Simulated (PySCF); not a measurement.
# [F(H2O)Mn(mu-Cl)2Cu(NH3)2]2+: magnetic exchange, part 2 of 2

PySCF 2.14.0. Atoms count from 0. Earlier steps stand in the parts before.

## 5. Magnetic exchange: M06-2X/STO-3G, X2C in water, grid 4

The job: settings as JSON, then the geometry in Å.

```
{"job": {"kind": "bs", "xc": "M06-2X", "basis": "STO-3G", "grid": 4, "solvent": "water", "x2c": true}, "charge": 2, "high_spin_multiplicity": 6, "spin_sites": [[[0], 4], [[1], 1]]}
Mn    -2.420200    -0.225700    -0.000000
Cu     0.796600    -0.225700    -0.000000
Cl    -0.843600     1.413600    -0.000000
Cl    -0.843600    -1.864900    -0.000000
F     -3.698600    -1.542000    -0.000000
O     -3.740400     1.133700    -0.000000
H     -4.152700     1.558200     0.766300
H     -4.152700     1.558200    -0.766300
N      2.190000    -1.660400    -0.000000
H      2.445900    -1.923800     0.951600
H      1.854700    -2.498000    -0.475800
H      3.037000    -1.349600    -0.475800
N      2.190000     1.209000    -0.000000
H      2.445900     1.472500     0.951600
H      3.037000     0.898300    -0.475800
H      1.854700     2.046600    -0.475800
```

Level: M06-2X/STO-3G high-spin and broken-symmetry single points, scalar X2C, IEF-PCM water.

The log of the run:

```text
high-spin state, multiplicity 6
final grid: 357000 points
cycle   1  E = -3942.3699490555  dE =  2.805e+01  |g| = 3.644e+00  |ddm| = 8.827e+00
cycle   2  E = -3938.3724003587  dE =  3.998e+00  |g| = 3.750e+00  |ddm| = 1.045e+01
cycle   3  E = -3962.6855034182  dE = -2.431e+01  |g| = 2.393e+00  |ddm| = 9.035e+00
cycle   4  E = -3929.8026038185  dE =  3.288e+01  |g| = 3.578e+00  |ddm| = 7.849e+00
cycle   5  E = -3967.6556910486  dE = -3.785e+01  |g| = 1.841e+00  |ddm| = 6.806e+00
cycle   6  E = -3963.3710949511  dE =  4.285e+00  |g| = 3.714e+00  |ddm| = 5.203e+00
cycle   7  E = -3962.5635965117  dE =  8.075e-01  |g| = 3.241e+00  |ddm| = 4.257e-01
cycle   8  E = -3962.2457785189  dE =  3.178e-01  |g| = 2.919e+00  |ddm| = 3.712e-01
cycle   9  E = -3962.4674730172  dE = -2.217e-01  |g| = 2.874e+00  |ddm| = 1.445e-01
cycle  10  E = -3962.6482064491  dE = -1.807e-01  |g| = 2.838e+00  |ddm| = 2.288e-01
[... 15 cycles left out ...]
cycle  26  E = -3975.7706396996  dE = -4.199e-05  |g| = 1.989e-03  |ddm| = 4.091e-02
cycle  27  E = -3975.7706746782  dE = -3.498e-05  |g| = 1.422e-03  |ddm| = 2.657e-02
cycle  28  E = -3975.7707010428  dE = -2.636e-05  |g| = 9.954e-04  |ddm| = 3.030e-02
cycle  29  E = -3975.7707126722  dE = -1.163e-05  |g| = 7.623e-04  |ddm| = 2.030e-02
cycle  30  E = -3975.7707230165  dE = -1.034e-05  |g| = 5.755e-04  |ddm| = 2.388e-02
cycle  31  E = -3975.7707278459  dE = -4.829e-06  |g| = 4.897e-04  |ddm| = 1.623e-02
cycle  32  E = -3975.7707306470  dE = -2.801e-06  |g| = 4.533e-04  |ddm| = 5.126e-03
cycle  33  E = -3975.7707328024  dE = -2.155e-06  |g| = 4.438e-04  |ddm| = 4.248e-03
cycle  34  E = -3975.7707345379  dE = -1.735e-06  |g| = 4.447e-04  |ddm| = 3.583e-03
cycle  35  E = -3975.7707338023  dE =  7.356e-07  |g| = 4.426e-04  |ddm| = 1.439e-03
SCF not converged, last energy = -3975.7707338023
restart with level shift 0.3
final grid: 357000 points
cycle   1  E = -3941.3756529027  dE =  2.904e+01  |g| = 3.834e+00  |ddm| = 8.603e+00
cycle   2  E = -3940.3105977242  dE =  1.065e+00  |g| = 3.783e+00  |ddm| = 1.017e+01
cycle   3  E = -3965.3061190603  dE = -2.500e+01  |g| = 2.085e+00  |ddm| = 6.886e+00
cycle   4  E = -3936.0381092612  dE =  2.927e+01  |g| = 3.139e+00  |ddm| = 4.945e+00
cycle   5  E = -3967.9054129054  dE = -3.187e+01  |g| = 1.821e+00  |ddm| = 4.695e+00
cycle   6  E = -3968.4600728457  dE = -5.547e-01  |g| = 1.899e+00  |ddm| = 4.688e-01
cycle   7  E = -3968.7991790708  dE = -3.391e-01  |g| = 1.948e+00  |ddm| = 2.520e-01
cycle   8  E = -3968.9995591445  dE = -2.004e-01  |g| = 1.985e+00  |ddm| = 1.622e-01
cycle   9  E = -3969.1821429025  dE = -1.826e-01  |g| = 2.013e+00  |ddm| = 1.277e-01
cycle  10  E = -3969.3062480293  dE = -1.241e-01  |g| = 2.020e+00  |ddm| = 1.704e-01
...
cycle  60  E = -3975.7766768667  dE =  7.877e-06  |g| = 1.521e-03  |ddm| = 3.994e-03
cycle  61  E = -3975.7766704500  dE =  6.417e-06  |g| = 1.508e-03  |ddm| = 3.806e-03
cycle  62  E = -3975.7766669880  dE =  3.462e-06  |g| = 1.478e-03  |ddm| = 5.720e-03
cycle  63  E = -3975.7766786733  dE = -1.169e-05  |g| = 1.410e-03  |ddm| = 1.414e-02
cycle  64  E = -3975.7767038966  dE = -2.522e-05  |g| = 1.309e-03  |ddm| = 2.449e-02
cycle  65  E = -3975.7767297633  dE = -2.587e-05  |g| = 1.211e-03  |ddm| = 2.626e-02
cycle  66  E = -3975.7767365153  dE = -6.752e-06  |g| = 1.033e-03  |ddm| = 2.616e-02
cycle  67  E = -3975.7767496664  dE = -1.315e-05  |g| = 8.944e-04  |ddm| = 3.223e-02
cycle  68  E = -3975.7767508161  dE = -1.150e-06  |g| = 6.818e-04  |ddm| = 2.504e-02
cycle  69  E = -3975.7767539887  dE = -3.173e-06  |g| = 5.222e-04  |ddm| = 1.642e-02
cycle  70  E = -3975.7767580743  dE = -4.086e-06  |g| = 4.638e-04  |ddm| = 1.546e-02
SCF not converged, last energy = -3975.7767580743

broken-symmetry state, M_S = 1.5, start: spins of the second site flipped
final grid: 357000 points
cycle   1  E = -3975.6671380995  dE = -5.267e-02  |g| = 4.576e-02  |ddm| = 4.586e-01
cycle   2  E = -3975.6748960868  dE = -7.758e-03  |g| = 2.905e-02  |ddm| = 1.900e-01
cycle   3  E = -3975.6796215553  dE = -4.725e-03  |g| = 2.505e-02  |ddm| = 1.829e-01
cycle   4  E = -3975.6817550913  dE = -2.134e-03  |g| = 1.975e-02  |ddm| = 9.434e-02
cycle   5  E = -3975.6853187694  dE = -3.564e-03  |g| = 1.809e-02  |ddm| = 1.839e-01
cycle   6  E = -3975.6864686341  dE = -1.150e-03  |g| = 1.902e-02  |ddm| = 5.570e-02
cycle   7  E = -3975.6852222220  dE =  1.246e-03  |g| = 1.706e-02  |ddm| = 6.112e-02
cycle   8  E = -3975.6862040958  dE = -9.819e-04  |g| = 1.566e-02  |ddm| = 7.655e-02
cycle   9  E = -3975.6882112134  dE = -2.007e-03  |g| = 1.527e-02  |ddm| = 1.222e-01
cycle  10  E = -3975.6900490651  dE = -1.838e-03  |g| = 1.535e-02  |ddm| = 1.053e-01
[... 15 cycles left out ...]
cycle  26  E = -3975.6862701491  dE =  1.269e-04  |g| = 1.546e-02  |ddm| = 1.058e-02
cycle  27  E = -3975.6863658312  dE = -9.568e-05  |g| = 1.545e-02  |ddm| = 1.125e-02
cycle  28  E = -3975.6881193493  dE = -1.754e-03  |g| = 1.505e-02  |ddm| = 9.777e-02
cycle  29  E = -3975.6900312364  dE = -1.912e-03  |g| = 1.543e-02  |ddm| = 1.048e-01
cycle  30  E = -3975.6884562077  dE =  1.575e-03  |g| = 1.491e-02  |ddm| = 9.757e-02
cycle  31  E = -3975.6833071568  dE =  5.149e-03  |g| = 1.495e-02  |ddm| = 2.892e-01
cycle  32  E = -3975.6854341056  dE = -2.127e-03  |g| = 1.497e-02  |ddm| = 1.222e-01
cycle  33  E = -3975.6862537889  dE = -8.197e-04  |g| = 1.508e-02  |ddm| = 4.465e-02
cycle  34  E = -3975.6847306786  dE =  1.523e-03  |g| = 1.508e-02  |ddm| = 8.409e-02
cycle  35  E = -3975.6824721486  dE =  2.259e-03  |g| = 1.672e-02  |ddm| = 1.284e-01
SCF not converged, last energy = -3975.6824721486
restart with level shift 0.3
final grid: 357000 points
cycle   1  E = -3975.6527496885  dE = -3.828e-02  |g| = 7.921e-02  |ddm| = 2.678e-01
cycle   2  E = -3975.6658550474  dE = -1.311e-02  |g| = 4.895e-02  |ddm| = 1.637e-01
cycle   3  E = -3975.6732247694  dE = -7.370e-03  |g| = 3.299e-02  |ddm| = 1.569e-01
cycle   4  E = -3975.6768307012  dE = -3.606e-03  |g| = 2.587e-02  |ddm| = 1.065e-01
cycle   5  E = -3975.6806148782  dE = -3.784e-03  |g| = 2.119e-02  |ddm| = 1.378e-01
cycle   6  E = -3975.6832269701  dE = -2.612e-03  |g| = 1.858e-02  |ddm| = 1.142e-01
cycle   7  E = -3975.6859054748  dE = -2.679e-03  |g| = 1.757e-02  |ddm| = 1.263e-01
cycle   8  E = -3975.6870826098  dE = -1.177e-03  |g| = 1.748e-02  |ddm| = 6.085e-02
cycle   9  E = -3975.6875872570  dE = -5.046e-04  |g| = 1.764e-02  |ddm| = 2.893e-02
cycle  10  E = -3975.6877863033  dE = -1.990e-04  |g| = 1.781e-02  |ddm| = 1.303e-02
...
cycle  60  E = -3975.7030756092  dE = -2.138e-04  |g| = 7.278e-03  |ddm| = 4.625e-02
cycle  61  E = -3975.7033615813  dE = -2.860e-04  |g| = 5.952e-03  |ddm| = 6.501e-02
cycle  62  E = -3975.7035844699  dE = -2.229e-04  |g| = 4.932e-03  |ddm| = 4.832e-02
cycle  63  E = -3975.7036206037  dE = -3.613e-05  |g| = 4.809e-03  |ddm| = 1.293e-02
cycle  64  E = -3975.7036285415  dE = -7.938e-06  |g| = 4.224e-03  |ddm| = 3.068e-02
cycle  65  E = -3975.7036586422  dE = -3.010e-05  |g| = 2.982e-03  |ddm| = 3.269e-02
cycle  66  E = -3975.7037106522  dE = -5.201e-05  |g| = 2.581e-03  |ddm| = 2.536e-02
cycle  67  E = -3975.7037352425  dE = -2.459e-05  |g| = 2.614e-03  |ddm| = 1.028e-02
cycle  68  E = -3975.7037595648  dE = -2.432e-05  |g| = 2.567e-03  |ddm| = 1.364e-02
cycle  69  E = -3975.7037969497  dE = -3.738e-05  |g| = 2.605e-03  |ddm| = 1.991e-02
cycle  70  E = -3975.7038053698  dE = -8.420e-06  |g| = 2.646e-03  |ddm| = 4.853e-03
SCF not converged, last energy = -3975.7038053698

<S^2> high spin = 9.8549, broken symmetry = 4.9459
E(HS) - E(BS) = -16011.27 cm-1
J_noodleman = 4002.82 cm-1
J_unprojected = 3202.25 cm-1
J_yamaguchi = 3261.60 cm-1
```

It took 16 min on 1 thread of Arm Neoverse N1, shared host.

Diagnosis: the SCF of the high-spin and the broken-symmetry state did not converge, so J is no result here.

## 6. Spin gaps side by side

J for H = −2J S1·S2; the gap is low spin less high spin (projected; unprojected where the broken-symmetry state collapsed; or NEVPT2):

| step | level | geometry | J (cm⁻¹) | gap (kcal/mol) | time |
| --- | --- | --- | --- | --- | --- |
| 2 | PBE0/def2-SVP H:def2-SV(P) in water | one | 6 | 0.1 | 3.2 min |
| 3 | CASSCF and SC-NEVPT2/def2-SVP H:def2-SV(P) (5,5) in water | one | 3 | 0.0 | 22 s |
| 4 | M06-2X/def2-SVP H:def2-SV(P) in water | one | 0 | 0.0 | 2 min |

CASSCF times leave out a start SCF that an earlier step had already made.

## 7. Summary of results

What follows sums up all 2 parts.

| quantity | value |
| --- | --- |
| J (Yamaguchi) (step 2, PBE0/def2-SVP H:def2-SV(P) in water) | 6 cm⁻¹ |
| low less high spin, projected (step 2, PBE0/def2-SVP H:def2-SV(P) in water) | 0.1 kcal/mol |
| J | 0 (M06-2X/def2-SVP H:def2-SV(P) in water) to 6 cm⁻¹ (PBE0/def2-SVP H:def2-SV(P) in water) |
| runs | 1 failed, 0 ended on unsound input |

In words: The levels with a meaningful J range from no coupling to a ferromagnetic one, from 0 to 6 cm⁻¹.
